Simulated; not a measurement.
# CsSc2: a trial structure relaxed, part 3 of 3

Aim: relax a trial structure of CsSc2 and see where it ends.

DFT PBE, scalar-relativistic, plane waves, PAW. Earlier steps stand in the parts before.

### Step 5. Changing settings: basis.precision f64, n_extra_bands 4, eigensolver.kind davidson

input.yaml

```yaml
crystal:
  lattice:
    - [0.0, 3.7307947587, 3.7307947587]
    - [3.7307947587, 0.0, 3.7307947587]
    - [3.7307947587, 3.7307947587, 0.0]
  atoms:
    - { symbol: Cs, position: [0.0, 0.0, 0.0] }
    - { symbol: Sc, position: [0.25, 0.25, 0.25] }
    - { symbol: Sc, position: [0.75, 0.75, 0.75] }
basis:
  ecutwfc: 420
  precision: f64
kpoints:
  mp_grid: { grid: [12, 12, 12] }
hamiltonian:
  xc: pbe
scf:
  occupations: { method: gaussian, width: 0.1 }
  n_extra_bands: 4
  eigensolver: { kind: davidson }
output:
  forces: true
  eigenvalues: true
  stress: true
```

Started as:

```console
dft run input.yaml --threads 1 --pin off --max-ram 2048MiB --backend cpu --events-out ev --progress --plain --runs-dir out
```

What it wrote, cut to the lines that bear on the results:

```text
Warning: RAYON_NUM_THREADS=1 ignored (pool sized by the plan → 1); use --threads N
scf.n_extra_bands = 4 over 16 filled bands (N_el = 31.0): the run solves 20 bands
[...]
Pseudopotentials: kind: paw
Pseudopotential: Cs, paw, valence charge 9, recommended cutoff 420 eV (normal), Cs.paw
Pseudopotential: Sc, paw, valence charge 11, recommended cutoff 420 eV (normal), Sc.paw
Functional definition: PBE
[...]
Crystal: 3 atoms, lattice volume = 103.857 Å³
[...]
--- Stress (GPa, compression-positive) ---
        0.000128       0.000000       0.000000
        0.000000       0.000128       0.000000
        0.000000      -0.000000       0.000128
  P = ⅓ Tr σ = 0.0001 GPa (0.001 kbar)
--- Band table (eV; the first three rows and the last of 72) ---
  k-point 0: bands = ["-42.7742", "-42.7638", "-21.4248", "-21.4248", "-21.4248", "-21.3817", "-21.3817", "-21.3817", "-15.3235", "-2.3984", "-2.3984", "-2.3984", "4.2969", "6.8068", "6.8068", "8.4368", "8.4368", "8.4368", "8.4870", "8.4870"]
[...]
```

Run time: 12 s. Hardware: 1 thread of Arm Neoverse V2, shared host; peak memory 0.4 GiB.

```
    run     ending  energy change  pressure (GPa)  gap (eV)  force (eV/Å)  cycles  time
 step 4  converged              0             0.0      0.00          0.00       -  46 s
variant  converged   0.0 meV/atom             0.0      0.00          0.00       7  12 s
```

With the changed arithmetic precision and solver the energy agrees within 0.5 meV/atom.

### Step 6. Relaxation repeated from the relaxed cell

input.yaml

```yaml
crystal:
  lattice:
    - [0.0, 3.7307947587, 3.7307947587]
    - [3.7307947587, 0.0, 3.7307947587]
    - [3.7307947587, 3.7307947587, 0.0]
  atoms:
    - { symbol: Cs, position: [0.0, 0.0, 0.0] }
    - { symbol: Sc, position: [0.25, 0.25, 0.25] }
    - { symbol: Sc, position: [0.75, 0.75, 0.75] }
basis:
  ecutwfc: 420
kpoints:
  mp_grid: { grid: [12, 12, 12] }
hamiltonian:
  xc: pbe
scf:
  occupations: { method: gaussian, width: 0.1 }
output:
  forces: true
  stress: true
  eigenvalues: true
relax:
  adjacent_minimum: "off"
  f_tol: 0.01
  max_steps: 80
  cell: { stress_tol: 0.05 }
```

Started as:

```console
dft run input.yaml --threads 1 --pin off --max-ram 2048MiB --backend cpu --events-out ev --progress --plain --runs-dir out
```

What it wrote, cut to the lines that bear on the results:

```text
Warning: RAYON_NUM_THREADS=1 ignored (pool sized by the plan → 1); use --threads N
[...]
[... 4 set-up lines as earlier in the session ...]
[...]
Crystal: 3 atoms, lattice volume = 103.857 Å³
[...]
--- Relaxed structure (1 steps of the walk, 1 accepted, 1 SCFs on fresh bases) ---
  F+E_penalty+E_count = -9937.88918289 eV   max|allowed force component| = 1.234e-17 eV/Å   (the final SCF, on the basis selected at the relaxed cell)
  cell:  # Å, volume = 103.8566 Å³
    - [0.0, 3.7307947587, 3.7307947587]
    - [3.7307947587, 0.0, 3.7307947587]
    - [3.7307947587, 3.7307947587, 0.0]
  atoms:
    - { symbol: Cs, position: [0.0, 0.0, 0.0] }
    - { symbol: Sc, position: [0.25, 0.25, 0.25] }
    - { symbol: Sc, position: [0.75, 0.75, 0.75] }
```

Wall time 18 s (1 thread of Arm Neoverse V2, shared host); peak memory 0.45 GiB.

Step by step:

```
step  energy from step 1 (eV/cell)  largest force component (eV/Å)  pressure (GPa)  volume (Å³)
   1                        0.0000                          0.0000            0.00       103.86
   2                        0.0000                          0.0000            0.00       103.86
```

Step 1 is the start. Step 2 repeats the geometry before it on a plane-wave basis chosen anew for that cell, so its energy need not be comparable with the rows above.

Lengths and angles in the start's conventional setting:

|  | before | after | change |
| --- | --- | --- | --- |
| a (Å) | 7.462 | 7.462 | 0.0 % |
| b (Å) | 7.462 | 7.462 | 0.0 % |
| c (Å) | 7.462 | 7.462 | 0.0 % |
| volume (Å³/atom) | 34.62 | 34.62 | 0.0 % |
| shortest distance (Å) | 3.231 | 3.231 | 0.0 % |
| space group (0.01 Å) | Fm-3m | Fm-3m | same |

The run keeps the 48 symmetry operations of the start, so it could not have lowered the symmetry.

### Step 7. What came out

The summary covers parts 1 to 3. Changes of volume or cell count from the first structure of part 1.

| quantity | value |
| --- | --- |
| symmetry at the end (tolerance 0.05 Å) | space group Fm-3m (No. 225) |
| conventional cell | a = 7.462 Å, b = 7.462 Å, c = 7.462 Å, α = 90.00°, β = 90.00°, γ = 90.00° |
| volume | 34.62 Å³/atom |
| energy over the elements | +1.50 eV/atom |
| gap on the mesh | none (metal) |

The space group Fm-3m (No. 225) is kept, and the volume per atom grows by 20.8 % from the first guess. With a positive formation energy it can't be a ground state. No finished test with a distortion of lower symmetry is shown, so the end may be a saddle point. Other magnetic orders were not searched.
